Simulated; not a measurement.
# Dy4Au: one candidate of a structure search

Where does this trial cell of Dy4Au go when cell and atoms are let free?

Program: an electronic-structure code. Level of theory: DFT PBE, scalar-relativistic, plane waves, PAW; 4f electrons in the core of a trivalent norm-conserving potential. These are calculated values, not measurements.

## 1. The structure to begin with

The structure is cubic, space group P-43m (No. 215). Conventional cell: a = 5.123 Å, b = 5.123 Å, c = 5.123 Å, α = 90.00°, β = 90.00°, γ = 90.00°. Dy (site symmetry 3m) is surrounded by 1 Au at 2.22 Å. Au (site symmetry -43m) is surrounded by 4 Dy at 2.22 Å.

Coordinates:

```cif
data_structure
_symmetry_space_group_name_H-M 'P-43m'
_symmetry_Int_Tables_number 215
_cell_length_a 5.1228
_cell_length_b 5.1228
_cell_length_c 5.1228
_cell_angle_alpha 90.000
_cell_angle_beta 90.000
_cell_angle_gamma 90.000
_cell_volume 134.44
loop_
_atom_site_label
_atom_site_type_symbol
_atom_site_symmetry_multiplicity
_atom_site_Wyckoff_symbol
_atom_site_fract_x
_atom_site_fract_y
_atom_site_fract_z
_atom_site_occupancy
Dy1 Dy 4 e 0.25000 0.25000 0.25000 1
Au1 Au 1 a 0.00000 0.00000 0.00000 1
```

Recipe of the guess: species swapped into a database cell of SnI4 (P-43m, No. 215), with Au on the Sn sites and Dy on the I sites. The dimensions are guesses.

## 2. A first look at the guess

Contents of input.yaml:

```yaml
crystal:
  lattice:
    - [5.12282121, 0.0, 0.0]
    - [0.0, 5.12282121, 0.0]
    - [0.0, 0.0, 5.12282121]
  atoms:
    - { symbol: Dy, position: [0.25, 0.25, 0.25] }
    - { symbol: Dy, position: [0.75, 0.75, 0.25] }
    - { symbol: Dy, position: [0.25, 0.75, 0.75] }
    - { symbol: Dy, position: [0.75, 0.25, 0.75] }
    - { symbol: Au, position: [0.0, 0.0, 0.0] }
basis:
  ecutwfc: 630
kpoints:
  mp_grid: { grid: [4, 4, 4] }
hamiltonian:
  xc: pbe
  pseudopotentials:
    kind: paw
    paw: { Dy: "pseudopotentials/pbe/nc/lanthanide_3plus/Dy.nc.paw" }
scf:
  occupations: { method: gaussian, width: 0.1 }
  lower_state_search: "off"
output:
  forces: true
  stress: true
  eigenvalues: true
```

On the command line:

```console
> dft run input.yaml --threads 1 --pin off --max-ram 2560MiB --backend cpu --events-out ev --progress --plain --runs-dir out
```

The log of the run, cut to the lines that bear on the results:

```text
Warning: RAYON_NUM_THREADS=1 ignored (pool sized by the plan → 1); use --threads N
Dy: read from a norm-conserving record beside PAW files; such a site has no one-centre terms, and under a hybrid no exact exchange with its core (scaled_semilocal), whatever hamiltonian.pseudopotentials.frozen_core_exchange says
[...]
Pseudopotentials: kind: paw
Pseudopotential: Dy, nc, valence charge 11, recommended cutoff 625.861884 eV (normal), <dir>
Pseudopotential: Au, paw, valence charge 19, recommended cutoff 420 eV (normal), Au.paw
Functional definition: PBE
[...]
Crystal: 5 atoms, lattice volume = 134.440 Å³
Basis set: ecut = 630 eV, 4801 PW (Γ), exchange–correlation on 90×90×90 points (8 copies of the dense FFT grid, shifted against one another)
Bands: 38, of which v1, the nominal top of the filled ones, is band 32 counted from 1 (31 counted from 0)
Symmetry: 24 space group operations
Space group: P-43m (ITA 215), of the structure as read, at distance tolerance 5.1e-5 Å
k-points: 10 of 64 (time reversal used)
[...]
SCF iter   1: F=—  HF=-17882.820531 eV  |F-HF|=—  |Δ(HF+E_count)|=         —  Δρ=2.06e-1  dr2=1.30e2  ethr=3.10e-3  ⟨swp⟩=9.5  Hψ=1813  notcnv=0
[...]
SCF iter   9: F=-17865.338327 eV  HF=-17865.338327 eV  |F-HF|=5.07e-8  |Δ(HF+E_count)|=   9.95e-8  Δρ=4.87e-6  dr2=6.98e-8  ethr=1.59e-10  ⟨swp⟩=19.9  Hψ=2743  notcnv=0
[...]
SCF converged after 9 iterations
Free energy (F): -17865.338327 eV
[...]
E sigma→0 (E₀):  -17865.321033 eV
Entropy (-TS):   -0.034588 eV (-6.918 meV/atom)
Fermi energy:    12.627487 eV
[...]
--- Forces (eV/Å), atoms counted from 1 ---
  atom   1  Dy     6.20638692     6.20638692     6.20638692
  atom   2  Dy    -6.20638692    -6.20638692     6.20638692
  atom   3  Dy     6.20638692    -6.20638692    -6.20638692
  atom   4  Dy    -6.20638692     6.20638692    -6.20638692
  atom   5  Au    -0.00000000     0.00000000     0.00000000
[...]
--- Stress (GPa, compression-positive) ---
       37.371831       0.000000      -0.000000
        0.000000      37.371831      -0.000000
       -0.000000       0.000000      37.371831
  P = ⅓ Tr σ = 37.3718 GPa (373.718 kbar)
--- Band table (eV; the first three rows and the last of 10) ---
[...]
```

Wall time 18 s (1 thread of Intel Xeon at 2.50GHz (Skylake/Cascade Lake), shared host); peak memory 0.4 GiB.

From the probe: pressure 37.4 GPa, largest force 10.75 eV/Å, gap on this mesh none (metal). A guess like this is first relaxed loosely on the coarse mesh.

## 3. Coarse relaxation

Edit input.yaml of step 2 so:

```diff
@@ -27 +27,6 @@
   eigenvalues: true
+relax:
+  adjacent_minimum: "off"
+  f_tol: 0.04
+  max_steps: 70
+  cell: { stress_tol: 0.4 }
```

On the command line:

```console
> dft run input.yaml --threads 1 --pin off --max-ram 2560MiB --backend cpu --events-out ev --progress --plain --runs-dir out
```

The log of the run:

```text
Warning: RAYON_NUM_THREADS=1 ignored (pool sized by the plan → 1); use --threads N
Dy: read from a norm-conserving record beside PAW files; such a site has no one-centre terms, and under a hybrid no exact exchange with its core (scaled_semilocal), whatever hamiltonian.pseudopotentials.frozen_core_exchange says
Engine: dft, x86_64-unknown-linux-gnu
[... 4 set-up lines as earlier in the session ...]
  parameter kappa = 0.804
  parameter beta = 0.06672455060314922
  exchange = pbe_x(kappa = kappa, mu = beta*pi^2/3)
  correlation = pbe_c(beta = beta)
Crystal: 5 atoms, lattice volume = 134.440 Å³
Basis set: ecut = 630 eV, 4801 PW (Γ), exchange–correlation on 90×90×90 points (8 copies of the dense FFT grid, shifted against one another)
Bands: 38, of which v1, the nominal top of the filled ones, is band 32 counted from 1 (31 counted from 0)
[... 2 set-up lines as earlier in the session ...]
k-points: 10 of 64 (time reversal used)
Non-local potential: Dy, projectors of the file, l = 0: 2, l = 1: 2, l = 2: 2, l = 3: 1
Non-local potential: Au, projectors of the file, l = 0: 3, l = 1: 2, l = 2: 2, l = 3: 1
PAW form: soft (Blöchl's): semilocal exchange-correlation on the pseudo side does not see the compensation charge
PAW one-centre angular grid: Au, 590 points (default); XC on 64 Gauss nodes
Initial density: superposition of atomic densities (chi_scale 0.1, normalization cell, long waves kept (reshape's long-wave potential 0.00 eV rms))
Initial wavefunctions: pseudopotential atomic-orbital guess
Functional: x = pbe(κ = 0.804, μ = 0.2195149727645171), c = pbe(β = 0.06672455060314922)
SCF iter   1: F=—  HF=-17882.820531 eV  |F-HF|=—  |Δ(HF+E_count)|=         —  Δρ=2.06e-1  dr2=1.30e2  ethr=3.10e-3  ⟨swp⟩=9.5  Hψ=1813  notcnv=0
preconditioner: auto → Kerker (q_TF=auto, 2.405 Å⁻¹)  [metal: Δε(μ)=0.080 eV  Ē_g=3.349 eV  σ=0.100 eV  W_gap=0.43  n_scr=26 (ndim 8)  ℏωp=15.4 eV  f_vac=0.000  D(μ)=6.26/eV (n_scr^D=56)]
SCF iter   2: F=—  HF=-17869.290092 eV  |F-HF|=—  |Δ(HF+E_count)|=    1.35e1  Δρ=7.94e-2  dr2=2.27e1  ethr=3.10e-3  ⟨swp⟩=5.6  Hψ=1198  notcnv=0  defer=9
SCF iter   3: F=—  HF=-17865.927898 eV  |F-HF|=—  |Δ(HF+E_count)|=    3.36e0  Δρ=2.43e-2  dr2=2.64e0  ethr=3.10e-3  ⟨swp⟩=4.8  Hψ=1047  notcnv=0  defer=13
SCF iter   4: F=—  HF=-17865.342542 eV  |F-HF|=—  |Δ(HF+E_count)|=   5.85e-1  Δρ=4.14e-3  dr2=2.81e-2  ethr=3.10e-3  ⟨swp⟩=5.1  Hψ=827  notcnv=0  defer=12
SCF iter   5: F=—  HF=-17865.340357 eV  |F-HF|=—  |Δ(HF+E_count)|=   2.19e-3  Δρ=1.61e-3  dr2=7.36e-3  ethr=4.45e-5  ⟨swp⟩=3.2  Hψ=889  notcnv=0  defer=10
SCF iter   6: F=—  HF=-17865.338418 eV  |F-HF|=—  |Δ(HF+E_count)|=   1.94e-3  Δρ=2.60e-4  dr2=7.59e-5  ethr=1.17e-5  ⟨swp⟩=3.1  Hψ=647  notcnv=0  defer=10
SCF iter   7: F=—  HF=-17865.338330 eV  |F-HF|=—  |Δ(HF+E_count)|=   8.82e-5  Δρ=6.86e-5  dr2=1.33e-5  ethr=1.21e-7  ⟨swp⟩=3.3  Hψ=888  notcnv=0  defer=10
SCF iter   8: F=—  HF=-17865.338327 eV  |F-HF|=—  |Δ(HF+E_count)|=   2.65e-6  Δρ=1.87e-5  dr2=1.03e-6  ethr=2.11e-8  ⟨swp⟩=3.0  Hψ=609  notcnv=0  defer=10
SCF iter   9: F=-17865.338327 eV  HF=-17865.338327 eV  |F-HF|=5.07e-8  |Δ(HF+E_count)|=   9.95e-8  Δρ=4.87e-6  dr2=6.98e-8  ethr=1.59e-10  ⟨swp⟩=19.9  Hψ=2743  notcnv=0
SCF 1 converged in 9 iterations: F = -17865.338327 eV  dr2 = 6.98e-8
relax step   1: F+E_penalty+E_count = -17865.33832689 eV  Δ(F+E_penalty+E_count) = +0.000e0 eV  max|allowed force component| = 6.206e0 eV/Å  Δτ_max = 0.0000 Å  P = +37.372 GPa  Ω = 134.440 Å³  (9 SCF iters, dr2 threshold 1.00e-7 eV, accepted)
Crystal: 5 atoms, lattice volume = 143.002 Å³
Basis set: ecut = 630 eV, 5137 PW (Γ), exchange–correlation on 90×90×90 points (8 copies of the dense FFT grid, shifted against one another)
Initial density: handed on by an earlier stage of this run
Initial wavefunctions: those handed on with the density
iter 1 solved again at ethr=2.90e-3 eV; its pass at ethr=3.10e-3 eV (dr2=1.83e0 eV) is discarded
SCF iter   1: F=—  HF=-17872.033557 eV  |F-HF|=—  |Δ(HF+E_count)|=         —  Δρ=1.98e-2  dr2=1.81e0  ethr=2.90e-3  ⟨swp⟩=1.0  Hψ=2688  notcnv=0
preconditioner: auto → Resta (q_TF=auto, 2.380 Å⁻¹)  ε∞=11.0  [insulator: Δε(μ)=0.104 eV  Ē_g=4.705 eV  σ=0.100 eV  W_gap=0.52  n_scr=26 (ndim 8)  ℏωp=14.9 eV  f_vac=0.000  D(μ)=5.04/eV (n_scr^D=32)  ε∞_Penn≈11.0]
SCF iter   2: F=—  HF=-17871.735434 eV  |F-HF|=—  |Δ(HF+E_count)|=   2.98e-1  Δρ=1.07e-2  dr2=5.32e-1  ethr=2.87e-3  ⟨swp⟩=3.0  Hψ=480  notcnv=0
preconditioner: auto → Kerker (q_TF=auto, 2.380 Å⁻¹)  [metal: Δε(μ)=0.079 eV  Ē_g=4.822 eV  σ=0.100 eV  W_gap=0.43  n_scr=26 (ndim 8)  ℏωp=14.9 eV  f_vac=0.000  D(μ)=6.47/eV (n_scr^D=56)]
SCF iter   3: F=—  HF=-17871.692779 eV  |F-HF|=—  |Δ(HF+E_count)|=   4.27e-2  Δρ=4.45e-3  dr2=1.09e-1  ethr=8.44e-4  ⟨swp⟩=4.8  Hψ=890  notcnv=0  defer=11
SCF iter   4: F=—  HF=-17871.673499 eV  |F-HF|=—  |Δ(HF+E_count)|=   1.93e-2  Δρ=9.76e-4  dr2=1.74e-3  ethr=1.73e-4  ⟨swp⟩=3.4  Hψ=661  notcnv=0  defer=11
SCF iter   5: F=—  HF=-17871.673768 eV  |F-HF|=—  |Δ(HF+E_count)|=   2.69e-4  Δρ=7.82e-4  dr2=2.80e-3  ethr=2.76e-6  ⟨swp⟩=3.2  Hψ=793  notcnv=0  defer=11
SCF iter   6: F=—  HF=-17871.673264 eV  |F-HF|=—  |Δ(HF+E_count)|=   5.04e-4  Δρ=1.04e-4  dr2=2.06e-5  ethr=2.76e-6  ⟨swp⟩=3.4  Hψ=708  notcnv=0  defer=11
SCF iter   7: F=—  HF=-17871.673166 eV  |F-HF|=—  |Δ(HF+E_count)|=   9.78e-5  Δρ=2.77e-5  dr2=1.52e-6  ethr=3.27e-8  ⟨swp⟩=2.8  Hψ=686  notcnv=0  defer=11
SCF iter   8: F=-17871.673166 eV  HF=-17871.673167 eV  |F-HF|=1.53e-7  |Δ(HF+E_count)|=   2.36e-7  Δρ=7.31e-6  dr2=2.30e-7  ethr=7.94e-10  ⟨swp⟩=17.4  Hψ=2285  notcnv=0
SCF 2 converged in 8 iterations: F = -17871.673166 eV  dr2 = 2.30e-7
relax step   2: F+E_penalty+E_count = -17871.67316648 eV  Δ(F+E_penalty+E_count) = -6.335e0 eV  max|allowed force component| = 1.702e0 eV/Å  Δτ_max = 0.1935 Å  P = +13.876 GPa  Ω = 143.002 Å³  energy of the carried Pulay correction = -5.034e-3 eV  (8 SCF iters, dr2 threshold 5.00e-7 eV, accepted)
Crystal: 5 atoms, lattice volume = 164.454 Å³
Basis set: ecut = 630 eV, 5887 PW (Γ), exchange–correlation on 90×90×90 points (8 copies of the dense FFT grid, shifted against one another)
iter 1 solved again at ethr=2.81e-3 eV; its pass at ethr=3.10e-3 eV (dr2=1.77e0 eV) is discarded
SCF iter   1: F=—  HF=-17873.185096 eV  |F-HF|=—  |Δ(HF+E_count)|=         —  Δρ=1.76e-2  dr2=1.80e0  ethr=2.81e-3  ⟨swp⟩=1.2  Hψ=2873  notcnv=0
preconditioner: auto → Kerker (q_TF=auto, 2.325 Å⁻¹)  [metal: Δε(μ)=0.037 eV  Ē_g=4.995 eV  σ=0.100 eV  W_gap=0.21  n_scr=32 (ndim 8)  ℏωp=13.9 eV  f_vac=0.000  D(μ)=11.18/eV (n_scr^D=122)]
SCF iter   2: F=—  HF=-17872.870228 eV  |F-HF|=—  |Δ(HF+E_count)|=   3.15e-1  Δρ=7.86e-3  dr2=3.58e-1  ethr=2.81e-3  ⟨swp⟩=3.0  Hψ=580  notcnv=0
SCF iter   3: F=—  HF=-17872.792264 eV  |F-HF|=—  |Δ(HF+E_count)|=   7.80e-2  Δρ=2.58e-3  dr2=2.64e-2  ethr=5.69e-4  ⟨swp⟩=3.3  Hψ=725  notcnv=0  defer=8
SCF iter   4: F=—  HF=-17872.789241 eV  |F-HF|=—  |Δ(HF+E_count)|=   3.02e-3  Δρ=5.61e-4  dr2=6.72e-4  ethr=4.19e-5  ⟨swp⟩=2.9  Hψ=750  notcnv=0  defer=8
SCF iter   5: F=—  HF=-17872.789192 eV  |F-HF|=—  |Δ(HF+E_count)|=   4.92e-5  Δρ=2.73e-4  dr2=1.32e-4  ethr=1.07e-6  ⟨swp⟩=3.1  Hψ=887  notcnv=0  defer=8
SCF iter   6: F=—  HF=-17872.789061 eV  |F-HF|=—  |Δ(HF+E_count)|=   1.31e-4  Δρ=5.41e-5  dr2=1.64e-5  ethr=2.09e-7  ⟨swp⟩=2.1  Hψ=696  notcnv=0  defer=9
SCF iter   7: F=—  HF=-17872.789058 eV  |F-HF|=—  |Δ(HF+E_count)|=   3.11e-6  Δρ=2.56e-5  dr2=1.30e-6  ethr=2.60e-8  ⟨swp⟩=3.1  Hψ=598  notcnv=0  defer=9
SCF iter   8: F=-17872.789058 eV  HF=-17872.789058 eV  |F-HF|=8.19e-9  |Δ(HF+E_count)|=   2.12e-7  Δρ=4.08e-6  dr2=3.52e-8  ethr=7.94e-10  ⟨swp⟩=17.5  Hψ=2192  notcnv=0
SCF 3 converged in 8 iterations: F = -17872.789058 eV  dr2 = 3.52e-8
relax step   3: F+E_penalty+E_count = -17872.78905791 eV  Δ(F+E_penalty+E_count) = -1.116e0 eV  max|allowed force component| = 9.275e-1 eV/Å  Δτ_max = 0.0025 Å  P = +3.450 GPa  Ω = 164.454 Å³  energy of the carried Pulay correction = -1.639e-2 eV  (8 SCF iters, dr2 threshold 5.00e-7 eV, accepted)
[... 13 lines left out ...]
relax step   4: F+E_penalty+E_count = -17872.93794950 eV  Δ(F+E_penalty+E_count) = -1.489e-1 eV  max|allowed force component| = 5.385e-1 eV/Å  Δτ_max = 0.1457 Å  P = +2.702 GPa  Ω = 160.106 Å³  energy of the carried Pulay correction = -1.422e-2 eV  (8 SCF iters, dr2 threshold 5.00e-7 eV, accepted)
[... 14 lines left out ...]
relax step   5: F+E_penalty+E_count = -17873.08185116 eV  Δ(F+E_penalty+E_count) = -1.439e-1 eV  max|allowed force component| = 9.173e-2 eV/Å  Δτ_max = 0.0541 Å  P = -1.839 GPa  Ω = 176.270 Å³  energy of the carried Pulay correction = -2.198e-2 eV  (9 SCF iters, dr2 threshold 5.00e-7 eV, accepted)
[... 12 lines left out ...]
relax step   6: F+E_penalty+E_count = -17873.12366007 eV  Δ(F+E_penalty+E_count) = -4.181e-2 eV  max|allowed force component| = 2.820e-2 eV/Å  Δτ_max = 0.0027 Å  P = -0.179 GPa  Ω = 170.373 Å³  energy of the carried Pulay correction = -1.924e-2 eV  (7 SCF iters, dr2 threshold 5.00e-7 eV, accepted)
[... 12 lines left out ...]
relax step   7: F+E_penalty+E_count = -17873.21415665 eV  Δ(F+E_penalty+E_count) = -9.050e-2 eV  max|allowed force component| = 2.798e-2 eV/Å  Δτ_max = 0.0000 Å  P = +0.586 GPa  Ω = 170.373 Å³  stress off target by 5.86e-1 GPa  SCF on the basis re-selected at this cell (its energy is not comparable with the rows above)  (7 SCF iters)
[... 13 lines left out ...]
relax step   8: F+E_penalty+E_count = -17873.21803613 eV  Δ(F+E_penalty+E_count) = -3.879e-3 eV  max|allowed force component| = 3.395e-3 eV/Å  Δτ_max = 0.0055 Å  P = +0.089 GPa  Ω = 172.497 Å³  energy of the carried Pulay correction = -1.062e-3 eV  (7 SCF iters, dr2 threshold 5.00e-7 eV, accepted)
iter 1 solved again at ethr=8.67e-7 eV; its pass at ethr=3.10e-3 eV (dr2=5.47e-4 eV) is discarded
SCF iter   1: F=—  HF=-17873.218057 eV  |F-HF|=—  |Δ(HF+E_count)|=         —  Δρ=2.54e-4  dr2=1.72e-6  ethr=8.67e-7  ⟨swp⟩=6.0  Hψ=3249  notcnv=0
preconditioner: auto → Kerker (q_TF=auto, 2.307 Å⁻¹)  [metal: Δε(μ)=0.032 eV  Ē_g=4.118 eV  σ=0.100 eV  W_gap=0.18  n_scr=32 (ndim 8)  ℏωp=13.6 eV  f_vac=0.000  D(μ)=11.31/eV (n_scr^D=122)]
SCF iter   2: F=—  HF=-17873.218797 eV  |F-HF|=—  |Δ(HF+E_count)|=   7.40e-4  Δρ=1.28e-4  dr2=4.44e-7  ethr=2.73e-9  ⟨swp⟩=3.9  Hψ=939  notcnv=0
SCF iter   3: F=—  HF=-17873.219078 eV  |F-HF|=—  |Δ(HF+E_count)|=   2.81e-4  Δρ=7.23e-6  dr2=9.47e-9  ethr=7.06e-10  ⟨swp⟩=3.3  Hψ=699  notcnv=0
SCF iter   4: F=-17873.219079 eV  HF=-17873.219079 eV  |F-HF|=3.71e-9  |Δ(HF+E_count)|=   8.33e-7  Δρ=9.17e-7  dr2=1.99e-9  ethr=5.08e-12  ⟨swp⟩=14.3  Hψ=2182  notcnv=0
SCF 9 converged in 4 iterations: F = -17873.219079 eV  dr2 = 1.99e-9
relax step   9: F+E_penalty+E_count = -17873.21907860 eV  Δ(F+E_penalty+E_count) = -1.042e-3 eV  max|allowed force component| = 3.402e-3 eV/Å  Δτ_max = 0.0000 Å  P = +0.091 GPa  Ω = 172.497 Å³  stress off target by 9.13e-2 GPa  SCF on the basis re-selected at this cell (its energy is not comparable with the rows above)  (4 SCF iters)
basis re-selected at this cell: Δ(F+E_penalty+E_count) = -1.042e-3 eV, ΔP = +0.002 GPa vs the last step (what re-selecting the basis moved, of the pressure what is left beyond the Pulay correction that the steps carried, after the strain that the cell walked since its last selection, with what the two solves' SCF thresholds leave and, on support functions, any second-order correction that the steps lacked; it is no measure of the basis error at this ecutwfc). This SCF's stress stands 9.13e-2 GPa from its target on what of the cell is left free (relax.cell.stress_tol is 4.00e-1 GPa) and its largest allowed force component is 3.40e-3 eV/Å (relax.f_tol is 4.00e-2 eV/Å): within both
SCF converged after 4 iterations
Free energy (F): -17873.219079 eV
Harris-Foulkes:  -17873.219079 eV  (|F-HF|=3.71e-9)
Internal energy: -17873.162523 eV  (E = F + TS)
E sigma→0 (E₀):  -17873.190801 eV
Entropy (-TS):   -0.056555 eV (-11.311 meV/atom)
Fermi energy:    9.129755 eV
--- Per-component energies (eV) ---
  E_band       = -1005.078312
  E_kinetic    = 1748.213102
  E_local      = -5902.657453  (includes V_loc(G=0)·N_el)
  E_nonlocal   = 165.392289
  E_hartree    = 2208.945586
  E_xc         = -1414.987675
  E_vxc        = -1073.108707  (∫ρ·V_xc dr)
  E_paw        = -9705.492479  (= ΣΔE_a)
  E_vpaw       = -360.810961  (= ΣTr[D̂ρ^β])
  E_aug_tail   = 0.000193  (compensation charges beyond the density's cutoff)
  E_ewald      = -4972.576087
  E_smearing   = -0.056555  (= −TS)
  E_closure    = -0.000000  (closes the sum)
  Σ components = -17873.219079   (vs F -17873.219079, Δ=0.00e0)
--- Forces (eV/Å), atoms counted from 1 ---
  atom   1  Dy     0.00340156     0.00340156     0.00340156
  atom   2  Dy    -0.00340156    -0.00340156     0.00340156
  atom   3  Dy     0.00340156    -0.00340156    -0.00340156
  atom   4  Dy    -0.00340156     0.00340156    -0.00340156
  atom   5  Au     0.00000000    -0.00000000     0.00000000
  max |Σ_I F_I| component: 2.37e-17 eV/Å
--- Stress (GPa, compression-positive) ---
        0.091339       0.000000      -0.000000
        0.000000       0.091339       0.000000
       -0.000000       0.000000       0.091339
  P = ⅓ Tr σ = 0.0913 GPa (0.913 kbar)
--- Band table (eV; the first three rows and the last of 10) ---
  k-point 0: bands = ["-97.2154", "-48.6277", "-48.6277", "-48.6277", "-38.7797", "-38.7444", "-38.7444", "-38.7444", "-14.7835", "-14.6554", "-14.6554", "-14.5499", "-14.5499", "-14.5499", "-14.4611", "-14.4611", "-14.4611", "-14.3631", "-14.3631", "-14.3631", "3.5565", "4.0994", "4.0994", "4.1430", "4.1430", "4.1430", "7.3923", "7.6775", "7.6775", "7.6775", "9.0498", "9.0498", "9.3546", "10.8079", "10.8079", "10.8079", "10.9571", "10.9571"]
  k-point 1: bands = ["-97.2154", "-48.6277", "-48.6277", "-48.6277", "-38.7773", "-38.7469", "-38.7444", "-38.7444", "-14.7685", "-14.6408", "-14.6372", "-14.5641", "-14.5641", "-14.5587", "-14.4762", "-14.4464", "-14.4464", "-14.3916", "-14.3643", "-14.3643", "3.8834", "4.1065", "4.1291", "4.1291", "4.1358", "4.1483", "6.7197", "7.9996", "8.0641", "8.0641", "9.0516", "9.1727", "9.4221", "10.2402", "10.5999", "10.7165", "10.9490", "10.9490"]
  k-point 2: bands = ["-97.2154", "-48.6278", "-48.6277", "-48.6277", "-38.7743", "-38.7499", "-38.7444", "-38.7444", "-14.7519", "-14.6230", "-14.6164", "-14.5755", "-14.5755", "-14.5650", "-14.4946", "-14.4342", "-14.4342", "-14.4268", "-14.3657", "-14.3657", "4.0620", "4.1136", "4.1160", "4.1160", "4.1632", "4.5568", "5.8610", "8.4117", "8.6983", "8.6983", "8.9733", "9.3447", "9.4738", "9.7024", "10.3675", "10.3675", "10.4163", "10.5034"]
  k-point 9: bands = ["-97.2154", "-48.6278", "-48.6278", "-48.6278", "-38.7686", "-38.7481", "-38.7481", "-38.7481", "-14.7922", "-14.6866", "-14.6866", "-14.6866", "-14.4892", "-14.4892", "-14.4146", "-14.4146", "-14.4146", "-14.3854", "-14.3854", "-14.3854", "4.1562", "4.1562", "4.1562", "4.2015", "4.2015", "4.7792", "7.3069", "7.3069", "7.3069", "8.5545", "9.1019", "9.1019", "9.1019", "10.3503", "10.3503", "10.3503", "10.9304", "10.9304"]
--- Relaxed structure (7 steps of the walk, 7 accepted, 2 SCFs on fresh bases) ---
  F+E_penalty+E_count = -17873.21907860 eV   max|allowed force component| = 3.402e-3 eV/Å   (the final SCF, on the basis selected at the relaxed cell)
  cell:  # Å, volume = 172.4973 Å³
    - [5.566652451056768, -6.7407548053553255e-34, 1.8938791376795826e-33]
    - [3.948156385993834e-33, 5.566652451056768, 4.449748668043477e-33]
    - [3.5313521847847793e-34, 4.449748704352161e-33, 5.566652451056768]
  atoms:
    - { symbol: Dy, position: [0.28149161585595756, 0.28149161585595756, 0.28149161585595767] }
    - { symbol: Dy, position: [0.7185083841440423, 0.7185083841440423, 0.28149161585595767] }
    - { symbol: Dy, position: [0.28149161585595767, 0.7185083841440423, 0.7185083841440423] }
    - { symbol: Dy, position: [0.7185083841440423, 0.28149161585595767, 0.7185083841440423] }
    - { symbol: Au, position: [-8.465664742458222e-21, -2.709012717587006e-18, -1.0920707517772622e-18] }
```

Wall time 3 min (1 thread of Intel Xeon at 2.50GHz (Skylake/Cascade Lake), shared host); peak memory 0.47 GiB.

The steps of the relaxation:

| step | energy from step 1 (eV/cell) | largest force component (eV/Å) | pressure (GPa) | volume (Å³) |
| --- | --- | --- | --- | --- |
| 1 | 0.0000 | 6.2064 | 37.37 | 134.44 |
| 2 | -6.3348 | 1.7018 | 13.88 | 143.00 |
| 3 | -7.4507 | 0.9275 | 3.45 | 164.45 |
| 4 | -7.5996 | 0.5385 | 2.70 | 160.11 |
| 5 | -7.7435 | 0.0917 | -1.84 | 176.27 |
| 6 | -7.7853 | 0.0282 | -0.18 | 170.37 |
| 7 | -7.8758 | 0.0280 | 0.59 | 170.37 |
| 8 | -7.8797 | 0.0034 | 0.09 | 172.50 |
| 9 | -7.8808 | 0.0034 | 0.09 | 172.50 |

Step 1 is the start. Steps 7, 9 each repeat the geometry before them on a plane-wave basis chosen anew, so the energy can jump there without any move.

|  | before | after | change |
| --- | --- | --- | --- |
| a (Å) | 5.123 | 5.567 | +8.7 % |
| b (Å) | 5.123 | 5.567 | +8.7 % |
| c (Å) | 5.123 | 5.567 | +8.7 % |
| volume (Å³/atom) | 26.89 | 34.50 | +28.3 % |
| shortest distance (Å) | 2.218 | 2.714 | +22.4 % |
| space group (0.01 Å) | P-43m | P-43m | same |

Forces and stress were held to the start's 24 operations: a distortion of lower symmetry was not tested.

[end of part 1 of 2]
